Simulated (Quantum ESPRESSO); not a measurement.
**YHg2: single point with RPBE+D3**

Crystal: YHg2.

```
Y Hg
1.0
     0.00000    4.23146    4.23146
     4.23146    0.00000    4.23146
     4.23146    4.23146    0.00000
Y Hg
2 4
Cartesian
  4.2315 4.2315 4.2315
  6.3472 6.3472 6.3472
  1.0579 1.0579 1.0579
  1.0579 3.1736 3.1736
  3.1736 3.1736 1.0579
  3.1736 1.0579 3.1736
```

The cell was built by a generator and needn't be a form met in nature.

| Quantity | Value |
| --- | --- |
| Program | Quantum ESPRESSO 7.5 |
| Task | single point |
| Functional | RPBE |
| Dispersion | D3 |
| Potentials or basis | JTH 2.0 PBE |
| Cutoff | 490 eV |
| Density cutoff | 2939 eV |
| k mesh | 6 × 6 × 6 |
| Occupations | fermi-dirac, width 0.2 eV |
| Spin | no spin polarisation |

| Quantity | Value |
| --- | --- |
| Pressure | 1.5 GPa |
| Band gap on the k mesh | none (metal or under the smearing width) |

Levels at points of the mesh, in eV from the Fermi level:
| k point | band 31 | band 32 | band 33 | band 34 | band 35 | band 36 | band 37 | band 38 | band 39 | band 40 |
| --- | --- | --- | --- | --- | --- | --- | --- | --- | --- | --- |
| (0.00, 0.00, 0.00) | -1.29 | -1.29 | -1.29 | -1.19 | -1.19 | -1.19 | -1.16 | -1.16 | 2.11 | 2.11 |
| (0.00, 0.00, -0.50) | -2.23 | -2.23 | -1.66 | -0.50 | -0.50 | 0.22 | 0.22 | 0.60 | 2.67 | 2.67 |
| (0.00, -0.50, -0.50) | -2.72 | -2.72 | -1.98 | -1.98 | 0.74 | 0.74 | 1.07 | 1.07 | 2.44 | 2.44 |

Run time: 2.1 min on 1 thread of Intel(R) Xeon(R) Platinum 8488C (Sapphire Rapids), on a shared host, peak memory 0.29 GiB.

Caveat: the potentials were made for another functional, which shifts forces and pressure; the cutoff is low for these files, which shifts pressure and relaxed volume; pairwise dispersion overbinds metals, which lowers pressure and volume. The run has no spin-orbit coupling, so splittings on Hg are missing.
